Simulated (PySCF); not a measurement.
# C2H4ClFGaN: core binding energies at several levels of theory, part 2 of 4

PySCF 2.14.0. Atoms count from 0. The steps go on from the part before.

### Step 5. Core-electron binding energies: PBE0, X2C

What the job is given:

```
{"job": {"kind": "xps", "xc": "PBE0"}, "charge": 0, "multiplicity": 1}
C     -2.233987    -0.129944     0.132947
C     -0.791150    -0.074864     0.186891
N      0.357650    -0.016521     0.217666
Ga     2.450095     0.043199    -0.056785
F      2.459060    -1.164038    -1.345661
Cl     2.549475     2.071057    -0.828608
H     -2.659023     0.360830     1.019920
H     -2.584254     0.388189    -0.771442
H     -2.564804    -1.177715     0.101564
H      3.066873    -0.320672     1.322321
```

Method: delta-SCF UKS PBE0, pcX-2 on the ionised atom, pcseg-1 elsewhere, spin-free X2C.

The log of the run:

```text
ground state, core basis on atom 0 (C), 152 functions
  cycle   1  E = -2633.87331378  |g| = 6.76e-01
  cycle   2  E = -2633.67393992  |g| = 1.27e+00
  cycle   3  E = -2633.97167834  |g| = 1.33e-01
  cycle   4  E = -2633.97508181  |g| = 7.45e-02
  cycle   5  E = -2633.97611280  |g| = 3.39e-02
  cycle   6  E = -2633.97635967  |g| = 2.17e-03
  cycle   7  E = -2633.97636091  |g| = 6.24e-04
  cycle   8  E = -2633.97636030  |g| = 1.71e-04
  E(ground) = -2633.97924135 Eh
hole in C 1s of atom 0
  cycle   1  E = -2622.65679204  |g| = 1.51e+00
  cycle   2  E = -2618.03034610  |g| = 2.80e+00
  cycle   3  E = -2622.78057393  |g| = 8.14e-01
  cycle   4  E = -2623.07052932  |g| = 5.41e-01
  cycle   5  E = -2623.16884282  |g| = 2.21e-01
  cycle   6  E = -2623.19300425  |g| = 6.10e-02
  cycle   7  E = -2623.19480521  |g| = 1.22e-02
  cycle   8  E = -2623.19488173  |g| = 6.51e-03
  cycle   9  E = -2623.19489713  |g| = 2.46e-03
  cycle  10  E = -2623.19490142  |g| = 9.15e-04
  cycle  11  E = -2623.19490257  |g| = 2.85e-04
  E(ion) = -2623.19777492 Eh   <S^2> = 0.7615   hole on atom = 1.000   binding energy = 293.379 eV
ground state, core basis on atom 1 (C), 152 functions
  cycle   1  E = -2633.98204550  |g| = 6.10e-02
  cycle   2  E = -2633.98195035  |g| = 2.93e-02
  cycle   3  E = -2633.98179553  |g| = 4.01e-02
  cycle   4  E = -2633.98212290  |g| = 6.61e-03
  cycle   5  E = -2633.98213260  |g| = 4.41e-04
  E(ground) = -2633.98526832 Eh
hole in C 1s of atom 1
  cycle   1  E = -2622.63529515  |g| = 1.51e+00
  cycle   2  E = -2617.12169472  |g| = 2.69e+00
  cycle   3  E = -2622.55223365  |g| = 9.85e-01
  cycle   4  E = -2622.95579706  |g| = 6.96e-01
  cycle   5  E = -2623.15027267  |g| = 2.52e-01
  cycle   6  E = -2623.17562710  |g| = 8.11e-02
  cycle   7  E = -2623.17807614  |g| = 4.26e-02
  cycle   8  E = -2623.17894620  |g| = 1.41e-02
  cycle   9  E = -2623.17912856  |g| = 6.36e-03
  cycle  10  E = -2623.17920201  |g| = 3.45e-03
  cycle  11  E = -2623.17924875  |g| = 1.92e-03
  cycle  12  E = -2623.17926018  |g| = 6.94e-04
  cycle  13  E = -2623.17926037  |g| = 1.55e-04
  E(ion) = -2623.18234198 Eh   <S^2> = 0.8146   hole on atom = 1.000   binding energy = 293.963 eV
ground state, core basis on atom 2 (N), 152 functions
  cycle   1  E = -2633.98980838  |g| = 7.92e-02
  cycle   2  E = -2633.98860350  |g| = 8.37e-02
  cycle   3  E = -2633.98947450  |g| = 5.36e-02
  cycle   4  E = -2633.99007142  |g| = 9.76e-04
  cycle   5  E = -2633.99007112  |g| = 1.87e-04
  E(ground) = -2633.99313281 Eh
hole in N 1s of atom 2
  cycle   1  E = -2618.34866106  |g| = 1.86e+00
  cycle   2  E = -2612.72024632  |g| = 2.76e+00
  cycle   3  E = -2618.25193568  |g| = 1.06e+00
  cycle   4  E = -2618.95892394  |g| = 4.48e-01
  cycle   5  E = -2619.01670585  |g| = 2.59e-01
  cycle   6  E = -2619.04609785  |g| = 4.12e-02
  cycle   7  E = -2619.04698358  |g| = 1.93e-02
  cycle   8  E = -2619.04716315  |g| = 7.65e-03
  cycle   9  E = -2619.04719644  |g| = 3.10e-03
  cycle  10  E = -2619.04721075  |g| = 1.53e-03
  cycle  11  E = -2619.04721543  |g| = 6.19e-04
  cycle  12  E = -2619.04721560  |g| = 2.06e-04
  E(ion) = -2619.05027824 Eh   <S^2> = 0.7788   hole on atom = 1.000   binding energy = 406.616 eV
ground state, core basis on atom 4 (F), 152 functions
  cycle   1  E = -2634.02567881  |g| = 1.15e-01
  cycle   2  E = -2634.02470626  |g| = 8.59e-02
  cycle   3  E = -2634.02486704  |g| = 7.81e-02
  cycle   4  E = -2634.02602801  |g| = 1.70e-02
  cycle   5  E = -2634.02608521  |g| = 2.24e-03
  cycle   6  E = -2634.02608834  |g| = 2.62e-04
  E(ground) = -2634.02859106 Eh
hole in F 1s of atom 4
  cycle   1  E = -2607.78402574  |g| = 2.60e+00
  cycle   2  E = -2607.93865959  |g| = 1.99e+00
  cycle   3  E = -2608.68590739  |g| = 2.41e-01
  cycle   4  E = -2608.67589842  |g| = 2.52e-01
  cycle   5  E = -2608.70480898  |g| = 3.53e-02
  cycle   6  E = -2608.70535893  |g| = 1.02e-02
  cycle   7  E = -2608.70542329  |g| = 1.35e-03
  cycle   8  E = -2608.70542512  |g| = 4.10e-04
  E(ion) = -2608.70769134 Eh   <S^2> = 0.7552   hole on atom = 1.000   binding energy = 689.017 eV
ground state, core basis on atom 5 (Cl), 163 functions
  cycle   1  E = -2634.16032922  |g| = 3.29e-01
  cycle   2  E = -2634.15952692  |g| = 9.95e-02
  cycle   3  E = -2634.15838331  |g| = 1.27e-01
  cycle   4  E = -2634.16105509  |g| = 9.30e-03
  cycle   5  E = -2634.16106177  |g| = 7.13e-03
  cycle   6  E = -2634.16107284  |g| = 6.29e-04
  cycle   7  E = -2634.16107363  |g| = 4.24e-05
  E(ground) = -2634.16397469 Eh
hole in Cl 1s of atom 5
  cycle   1  E = -2529.12005034  |g| = 5.51e+00
  cycle   2  E = -2529.89116443  |g| = 1.94e+00
  cycle   3  E = -2530.29936070  |g| = 4.73e-01
  cycle   4  E = -2530.34252973  |g| = 2.83e-01
  cycle   5  E = -2530.36948784  |g| = 9.45e-02
  cycle   6  E = -2530.37282840  |g| = 2.81e-02
  cycle   7  E = -2530.37313560  |g| = 4.56e-03
  cycle   8  E = -2530.37314371  |g| = 9.41e-04
  cycle   9  E = -2530.37314506  |g| = 9.21e-05
  E(ion) = -2530.37616629 Eh   <S^2> = 0.7512   hole on atom = 1.000   binding energy = 2824.210 eV
hole in Cl 2p of atom 5
  cycle   1  E = -2626.17160803  |g| = 1.66e+00
  cycle   2  E = -2626.38779142  |g| = 1.05e+00
  cycle   3  E = -2626.62814793  |g| = 1.58e-01
  cycle   4  E = -2626.62632947  |g| = 1.72e-01
  cycle   5  E = -2626.63741288  |g| = 2.89e-02
  cycle   6  E = -2626.63772421  |g| = 1.16e-02
  cycle   7  E = -2626.63777636  |g| = 8.40e-04
  cycle   8  E = -2626.63777680  |g| = 3.47e-04
  E(ion) = -2626.64086503 Eh   <S^2> = 0.7523   hole on atom = 1.001   binding energy = 204.714 eV
  2p3/2 = 204.082 eV   2p1/2 = 205.728 eV
```

It took 88 s on 1 thread of Arm Neoverse N1, shared host; peak memory 0.78 GiB.

The holes in one table. −ε is the ground-state orbital energy:

```
       hole  stands for                       environment  ΔSCF (eV; 2p as the shell's mean)  −ε (eV)   ⟨S²⟩
  C1s on C0          C0      methyl carbon α to a nitrile                             293.38    281.0  0.762
  C1s on C1          C1             nitrilium-type carbon                             293.96    281.8  0.815
  N1s on N2          N2  donor nitrogen of a Lewis adduct                             406.62    393.7  0.779
  F1s on F4          F4             fluorine bonded to Ga                             689.02    672.3  0.755
Cl1s on Cl5         Cl5             chlorine bonded to Ga                            2824.21   2775.8  0.751
Cl2p on Cl5         Cl5             chlorine bonded to Ga                             204.63    196.2  0.752
```

With the spin-orbit splitting: Cl5 2p3/2 204.08, 2p1/2 205.73 eV. The table gives each 2p level as the mean over the whole 2p shell (two parts 2p3/2, one part 2p1/2), which differs a little from the single hole in the log.

### Step 6. Core holes by ΔSCF: PBE, X2C

Same as in step 5 but for these lines:

```diff
@@ -1,2 +1,2 @@
-{"job": {"kind": "xps", "xc": "PBE0"}, "charge": 0, "multiplicity": 1}
+{"job": {"kind": "xps", "xc": "PBE"}, "charge": 0, "multiplicity": 1}
 C     -2.233987    -0.129944     0.132947
```

Level: delta-SCF UKS PBE, pcX-2 on the ionised atom, pcseg-1 elsewhere, spin-free X2C.

The log of the run:

```text
ground state, core basis on atom 0 (C), 152 functions
  cycle   1  E = -2633.78835504  |g| = 7.41e-01
  cycle   2  E = -2633.02298395  |g| = 2.14e+00
  cycle   3  E = -2633.88756748  |g| = 2.83e-01
  cycle   4  E = -2633.90745552  |g| = 1.05e-01
  cycle   5  E = -2633.90985019  |g| = 3.95e-02
  cycle   6  E = -2633.91014816  |g| = 2.37e-02
  cycle   7  E = -2633.91026748  |g| = 5.60e-03
  cycle   8  E = -2633.91027370  |g| = 1.25e-03
  cycle   9  E = -2633.91027436  |g| = 2.22e-04
  E(ground) = -2633.91406568 Eh
hole in C 1s of atom 0
  cycle   1  E = -2622.60550070  |g| = 1.52e+00
  cycle   2  E = -2602.90613317  |g| = 4.75e+00
  cycle   3  E = -2622.50139267  |g| = 1.17e+00
  cycle   4  E = -2622.83000001  |g| = 8.90e-01
  cycle   5  E = -2618.85401045  |g| = 1.81e+00
  cycle   6  E = -2623.11708402  |g| = 2.66e-01
  cycle   7  E = -2623.13335523  |g| = 1.84e-01
  cycle   8  E = -2623.14690501  |g| = 3.73e-02
  cycle   9  E = -2623.14759670  |g| = 6.88e-03
  cycle  10  E = -2623.14762935  |g| = 2.75e-03
  cycle  11  E = -2623.14763445  |g| = 1.11e-03
  cycle  12  E = -2623.14763705  |g| = 3.49e-04
  E(ion) = -2623.15141224 Eh   <S^2> = 0.7597   hole on atom = 1.000   binding energy = 292.867 eV
ground state, core basis on atom 1 (C), 152 functions
  cycle   1  E = -2633.91528721  |g| = 7.57e-02
  cycle   2  E = -2633.91468735  |g| = 5.79e-02
  cycle   3  E = -2633.91361946  |g| = 9.15e-02
  cycle   4  E = -2633.91536452  |g| = 1.42e-02
  cycle   5  E = -2633.91541480  |g| = 1.75e-03
  cycle   6  E = -2633.91541583  |g| = 6.32e-04
  cycle   7  E = -2633.91541602  |g| = 9.84e-05
  E(ground) = -2633.91953313 Eh
hole in C 1s of atom 1
  cycle   1  E = -2622.58992223  |g| = 1.52e+00
  cycle   2  E = -2611.79692773  |g| = 3.58e+00
  cycle   3  E = -2622.33844286  |g| = 1.17e+00
  cycle   4  E = -2622.63360215  |g| = 1.07e+00
  cycle   5  E = -2620.40525177  |g| = 1.87e+00
  cycle   6  E = -2623.05455950  |g| = 4.32e-01
  cycle   7  E = -2620.14750378  |g| = 1.88e+00
  cycle   8  E = -2622.16327361  |g| = 1.14e+00
  cycle   9  E = -2622.68560573  |g| = 7.20e-01
  cycle  10  E = -2623.14012536  |g| = 8.56e-02
  cycle  11  E = -2623.13700085  |g| = 9.76e-02
  cycle  12  E = -2623.14239702  |g| = 3.07e-02
  cycle  13  E = -2623.14325180  |g| = 1.19e-02
  cycle  14  E = -2623.14337487  |g| = 3.95e-03
  cycle  15  E = -2623.14338592  |g| = 1.21e-03
  cycle  16  E = -2623.14338726  |g| = 5.66e-04
  cycle  17  E = -2623.14338645  |g| = 3.10e-04
  E(ion) = -2623.14744117 Eh   <S^2> = 0.8097   hole on atom = 1.000   binding energy = 293.124 eV
ground state, core basis on atom 2 (N), 152 functions
  cycle   1  E = -2633.92321030  |g| = 9.85e-02
  cycle   2  E = -2633.91895308  |g| = 1.48e-01
  cycle   3  E = -2633.92172746  |g| = 9.37e-02
  cycle   4  E = -2633.92359816  |g| = 1.42e-03
  cycle   5  E = -2633.92359803  |g| = 8.75e-04
  cycle   6  E = -2633.92359895  |g| = 3.56e-04
  E(ground) = -2633.92761069 Eh
hole in N 1s of atom 2
  cycle   1  E = -2618.30030650  |g| = 1.88e+00
  cycle   2  E = -2612.01171393  |g| = 3.05e+00
  cycle   3  E = -2617.99089216  |g| = 1.17e+00
  cycle   4  E = -2618.84303038  |g| = 6.43e-01
  cycle   5  E = -2618.93956011  |g| = 3.78e-01
  cycle   6  E = -2616.66454173  |g| = 1.54e+00
  cycle   7  E = -2618.93318544  |g| = 2.73e-01
  cycle   8  E = -2619.00163989  |g| = 3.69e-02
  cycle   9  E = -2619.00155423  |g| = 2.70e-02
  cycle  10  E = -2619.00229269  |g| = 8.43e-03
  cycle  11  E = -2619.00234271  |g| = 5.32e-03
  cycle  12  E = -2619.00235878  |g| = 1.45e-03
  cycle  13  E = -2619.00235875  |g| = 1.22e-03
  cycle  14  E = -2619.00235947  |g| = 5.02e-04
  cycle  15  E = -2619.00236031  |g| = 2.19e-04
  E(ion) = -2619.00636950 Eh   <S^2> = 0.7696   hole on atom = 1.000   binding energy = 406.028 eV
ground state, core basis on atom 4 (F), 152 functions
  cycle   1  E = -2633.95962205  |g| = 1.44e-01
  cycle   2  E = -2633.95616636  |g| = 1.47e-01
  cycle   3  E = -2633.95582617  |g| = 1.47e-01
  cycle   4  E = -2633.95968011  |g| = 5.00e-02
  cycle   5  E = -2633.96017938  |g| = 5.13e-03
  cycle   6  E = -2633.96018485  |g| = 9.11e-04
  cycle   7  E = -2633.96018628  |g| = 2.22e-04
  E(ground) = -2633.96348967 Eh
hole in F 1s of atom 4
  cycle   1  E = -2607.71947097  |g| = 2.62e+00
  cycle   2  E = -2607.41673595  |g| = 2.38e+00
  cycle   3  E = -2608.53387765  |g| = 4.87e-01
  cycle   4  E = -2608.38603181  |g| = 7.20e-01
  cycle   5  E = -2608.64048656  |g| = 1.18e-01
  cycle   6  E = -2608.64574740  |g| = 5.25e-02
  cycle   7  E = -2608.64730639  |g| = 1.06e-02
  cycle   8  E = -2608.64739059  |g| = 1.77e-03
  cycle   9  E = -2608.64739233  |g| = 5.75e-04
  cycle  10  E = -2608.64739547  |g| = 1.07e-04
  E(ion) = -2608.65035236 Eh   <S^2> = 0.7542   hole on atom = 1.000   binding energy = 688.806 eV
ground state, core basis on atom 5 (Cl), 163 functions
  cycle   1  E = -2634.09600602  |g| = 4.16e-01
  cycle   2  E = -2634.09447870  |g| = 1.19e-01
  cycle   3  E = -2634.08761473  |g| = 2.28e-01
  cycle   4  E = -2634.09660229  |g| = 2.23e-02
  cycle   5  E = -2634.09660841  |g| = 2.00e-02
  cycle   6  E = -2634.09669554  |g| = 2.75e-03
  cycle   7  E = -2634.09669510  |g| = 2.92e-04
  E(ground) = -2634.10053523 Eh
hole in Cl 1s of atom 5
  cycle   1  E = -2529.10008213  |g| = 5.56e+00
  cycle   2  E = -2529.53190235  |g| = 2.33e+00
  cycle   3  E = -2530.01033001  |g| = 9.39e-01
  cycle   4  E = -2530.12662657  |g| = 7.83e-01
  cycle   5  E = -2530.33401319  |g| = 2.58e-01
  cycle   6  E = -2530.35894073  |g| = 1.04e-01
  cycle   7  E = -2530.36289359  |g| = 4.24e-02
  cycle   8  E = -2530.36360722  |g| = 5.21e-03
  cycle   9  E = -2530.36362193  |g| = 1.29e-03
  cycle  10  E = -2530.36362226  |g| = 3.63e-04
  E(ion) = -2530.36763133 Eh   <S^2> = 0.7509   hole on atom = 1.000   binding energy = 2822.716 eV
hole in Cl 2p of atom 5
  cycle   1  E = -2626.11917132  |g| = 1.67e+00
  cycle   2  E = -2626.10512750  |g| = 1.34e+00
  cycle   3  E = -2626.51923131  |g| = 4.14e-01
  cycle   4  E = -2626.54812861  |g| = 3.26e-01
  cycle   5  E = -2626.58357700  |g| = 1.17e-01
  cycle   6  E = -2626.58899784  |g| = 4.46e-02
  cycle   7  E = -2626.58990366  |g| = 5.89e-03
  cycle   8  E = -2626.58992223  |g| = 1.60e-03
  cycle   9  E = -2626.58992402  |g| = 4.01e-04
  E(ion) = -2626.59402520 Eh   <S^2> = 0.7514   hole on atom = 1.001   binding energy = 204.263 eV
  2p3/2 = 203.603 eV   2p1/2 = 205.263 eV
```

Run time: 36 s. Hardware: 1 thread of Arm Neoverse N1, shared host; peak memory 0.58 GiB.

Binding energies by hole, beside the orbital energy of the ground state; the difference holds orbital relaxation and, for a density functional, its self-interaction error:

```
       hole  stands for                       environment  ΔSCF (eV; 2p as the shell's mean)  −ε (eV)   ⟨S²⟩
  C1s on C0          C0      methyl carbon α to a nitrile                             292.87    271.7  0.760
  C1s on C1          C1             nitrilium-type carbon                             293.12    272.3  0.810
  N1s on N2          N2  donor nitrogen of a Lewis adduct                             406.03    382.7  0.770
  F1s on F4          F4             fluorine bonded to Ga                             688.81    658.4  0.754
Cl1s on Cl5         Cl5             chlorine bonded to Ga                            2822.72   2747.2  0.751
Cl2p on Cl5         Cl5             chlorine bonded to Ga                             204.16    188.9  0.751
```

With the spin-orbit splitting: Cl5 2p3/2 203.60, 2p1/2 205.26 eV. The table gives each 2p level as the mean over the whole 2p shell (two parts 2p3/2, one part 2p1/2), which differs a little from the single hole in the log.

### Step 7. X-ray photoelectron lines: HF, X2C

Same as in step 6 but for these lines:

```diff
@@ -1,2 +1,2 @@
-{"job": {"kind": "xps", "xc": "PBE"}, "charge": 0, "multiplicity": 1}
+{"job": {"kind": "xps", "xc": "HF"}, "charge": 0, "multiplicity": 1}
 C     -2.233987    -0.129944     0.132947
```

With the program's defaults for keys left out, this is: delta-SCF UKS HF, pcX-2 on the ionised atom, pcseg-1 elsewhere, spin-free X2C.

The log of the run:

```text
ground state, core basis on atom 0 (C), 152 functions
  cycle   1  E = -2630.88230782  |g| = 7.05e-01
  cycle   2  E = -2630.98102291  |g| = 4.81e-01
  cycle   3  E = -2631.02293889  |g| = 7.83e-02
  cycle   4  E = -2631.02490599  |g| = 4.01e-02
  cycle   5  E = -2631.02530707  |g| = 9.34e-03
  cycle   6  E = -2631.02533545  |g| = 3.55e-03
  cycle   7  E = -2631.02534008  |g| = 7.23e-04
  cycle   8  E = -2631.02534032  |g| = 1.34e-04
  E(ground) = -2631.02534032 Eh
hole in C 1s of atom 0
  cycle   1  E = -2619.68677918  |g| = 1.49e+00
  cycle   2  E = -2620.05038021  |g| = 7.09e-01
  cycle   3  E = -2620.21074269  |g| = 1.51e-01
  cycle   4  E = -2620.21803470  |g| = 7.61e-02
  cycle   5  E = -2620.22055968  |g| = 1.61e-02
  cycle   6  E = -2620.22096692  |g| = 9.37e-03
  cycle   7  E = -2620.22118111  |g| = 3.90e-03
  cycle   8  E = -2620.22122375  |g| = 2.66e-03
  cycle   9  E = -2620.22124198  |g| = 2.49e-03
  cycle  10  E = -2620.22126106  |g| = 2.40e-03
  cycle  11  E = -2620.22135098  |g| = 2.07e-03
  cycle  12  E = -2620.22153494  |g| = 9.37e-04
  cycle  13  E = -2620.22154515  |g| = 2.76e-04
  E(ion) = -2620.22154515 Eh   <S^2> = 0.8210   hole on atom = 1.000   binding energy = 293.986 eV
ground state, core basis on atom 1 (C), 152 functions
  cycle   1  E = -2631.03270856  |g| = 3.17e-02
  cycle   2  E = -2631.03282938  |g| = 5.84e-03
  cycle   3  E = -2631.03283470  |g| = 4.12e-03
  cycle   4  E = -2631.03283805  |g| = 6.68e-04
  cycle   5  E = -2631.03283818  |g| = 2.10e-04
  E(ground) = -2631.03283818 Eh
hole in C 1s of atom 1
  cycle   1  E = -2619.65794360  |g| = 1.48e+00
  cycle   2  E = -2619.85212346  |g| = 9.93e-01
  cycle   3  E = -2620.15325465  |g| = 3.00e-01
  cycle   4  E = -2620.18784378  |g| = 7.16e-02
  cycle   5  E = -2620.19126708  |g| = 3.15e-02
  cycle   6  E = -2620.19365197  |g| = 3.04e-02
  cycle   7  E = -2620.19571813  |g| = 3.02e-02
  cycle   8  E = -2620.19639786  |g| = 3.02e-02
  cycle   9  E = -2620.19730752  |g| = 3.01e-02
  cycle  10  E = -2620.18880035  |g| = 9.93e-02
  cycle  11  E = -2620.21151002  |g| = 1.51e-02
  cycle  12  E = -2620.21084983  |g| = 1.55e-02
  cycle  13  E = -2620.21214181  |g| = 2.32e-03
  cycle  14  E = -2620.21215929  |g| = 1.01e-03
  cycle  15  E = -2620.21216322  |g| = 2.49e-04
  E(ion) = -2620.21216322 Eh   <S^2> = 1.3907   hole on atom = 1.000   binding energy = 294.446 eV
ground state, core basis on atom 2 (N), 152 functions
  cycle   1  E = -2631.04077610  |g| = 3.38e-02
  cycle   2  E = -2631.04087335  |g| = 1.69e-02
  cycle   3  E = -2631.04092225  |g| = 7.22e-03
  cycle   4  E = -2631.04093281  |g| = 3.68e-04
  E(ground) = -2631.04093281 Eh
hole in N 1s of atom 2
  cycle   1  E = -2615.38316097  |g| = 1.84e+00
  cycle   2  E = -2615.67833522  |g| = 1.18e+00
  cycle   3  E = -2616.06557969  |g| = 1.98e-01
  cycle   4  E = -2616.08027540  |g| = 4.94e-02
  cycle   5  E = -2616.08189558  |g| = 2.39e-02
  cycle   6  E = -2616.08333389  |g| = 1.76e-02
  cycle   7  E = -2616.08443760  |g| = 1.26e-02
  cycle   8  E = -2616.08521062  |g| = 6.32e-03
  cycle   9  E = -2616.08531223  |g| = 1.26e-03
  cycle  10  E = -2616.08531495  |g| = 4.99e-04
  E(ion) = -2616.08531495 Eh   <S^2> = 0.8844   hole on atom = 1.000   binding energy = 406.963 eV
ground state, core basis on atom 4 (F), 152 functions
  cycle   1  E = -2631.07651172  |g| = 4.46e-02
  cycle   2  E = -2631.07664740  |g| = 1.87e-02
  cycle   3  E = -2631.07669897  |g| = 8.72e-03
  cycle   4  E = -2631.07671412  |g| = 9.84e-04
  cycle   5  E = -2631.07671435  |g| = 3.30e-04
  E(ground) = -2631.07671435 Eh
hole in F 1s of atom 4
  cycle   1  E = -2604.85040926  |g| = 2.57e+00
  cycle   2  E = -2605.52919760  |g| = 1.18e+00
  cycle   3  E = -2605.75250726  |g| = 7.46e-02
  cycle   4  E = -2605.75393955  |g| = 2.08e-02
  cycle   5  E = -2605.75411864  |g| = 1.34e-02
  cycle   6  E = -2605.75421287  |g| = 3.83e-03
  cycle   7  E = -2605.75422335  |g| = 6.36e-04
  cycle   8  E = -2605.75422380  |g| = 2.49e-04
  E(ion) = -2605.75422380 Eh   <S^2> = 0.7611   hole on atom = 1.000   binding energy = 689.060 eV
ground state, core basis on atom 5 (Cl), 163 functions
  cycle   1  E = -2631.20835475  |g| = 1.25e-01
  cycle   2  E = -2631.20873046  |g| = 3.70e-02
  cycle   3  E = -2631.20889216  |g| = 1.62e-02
  cycle   4  E = -2631.20893303  |g| = 1.03e-03
  cycle   5  E = -2631.20893330  |g| = 5.26e-04
  cycle   6  E = -2631.20893338  |g| = 1.98e-04
  E(ground) = -2631.20893338 Eh
hole in Cl 1s of atom 5
  cycle   1  E = -2526.05017101  |g| = 5.42e+00
  cycle   2  E = -2527.15822680  |g| = 1.14e+00
  cycle   3  E = -2527.26989684  |g| = 1.01e-01
  cycle   4  E = -2527.27155152  |g| = 1.79e-02
  cycle   5  E = -2527.27165015  |g| = 7.84e-03
  cycle   6  E = -2527.27167927  |g| = 2.23e-03
  cycle   7  E = -2527.27168318  |g| = 8.96e-04
  cycle   8  E = -2527.27168383  |g| = 3.31e-04
  E(ion) = -2527.27168383 Eh   <S^2> = 0.7526   hole on atom = 1.000   binding energy = 2828.277 eV
hole in Cl 2p of atom 5
  cycle   1  E = -2623.23144288  |g| = 1.63e+00
  cycle   2  E = -2623.63946994  |g| = 5.57e-01
  cycle   3  E = -2623.68387596  |g| = 3.11e-02
  cycle   4  E = -2623.68432720  |g| = 1.65e-02
  cycle   5  E = -2623.68444803  |g| = 6.65e-03
  cycle   6  E = -2623.68448614  |g| = 2.36e-03
  cycle   7  E = -2623.68449249  |g| = 1.08e-03
  cycle   8  E = -2623.68449353  |g| = 3.83e-04
  E(ion) = -2623.68449353 Eh   <S^2> = 0.7576   hole on atom = 1.001   binding energy = 204.750 eV
  2p3/2 = 204.201 eV   2p1/2 = 205.806 eV
```

Wall time 64 s (1 thread of Arm Neoverse N1, shared host); peak memory 0.67 GiB.

Binding energies by hole, beside the orbital energy of the ground state; the difference holds orbital relaxation and, for a density functional, its self-interaction error:

```
       hole  stands for                       environment  ΔSCF (eV; 2p as the shell's mean)  −ε (eV)   ⟨S²⟩
  C1s on C0          C0      methyl carbon α to a nitrile                             293.99    308.5  0.821
  C1s on C1          C1             nitrilium-type carbon                  294.45 (doubtful)    309.5  1.391
  N1s on N2          N2  donor nitrogen of a Lewis adduct                  406.96 (doubtful)    426.1  0.884
  F1s on F4          F4             fluorine bonded to Ga                             689.06    713.6  0.761
Cl1s on Cl5         Cl5             chlorine bonded to Ga                            2828.28   2861.5  0.753
Cl2p on Cl5         Cl5             chlorine bonded to Ga                             204.74    217.1  0.758
```

Doubtful: the ion did not converge, its hole moved, or its ⟨S²⟩ is well above 0.75.

With the spin-orbit splitting: Cl5 2p3/2 204.20, 2p1/2 205.81 eV. The table gives each 2p level as the mean over the whole 2p shell (two parts 2p3/2, one part 2p1/2), which differs a little from the single hole in the log.

[end of part 2 of 4]
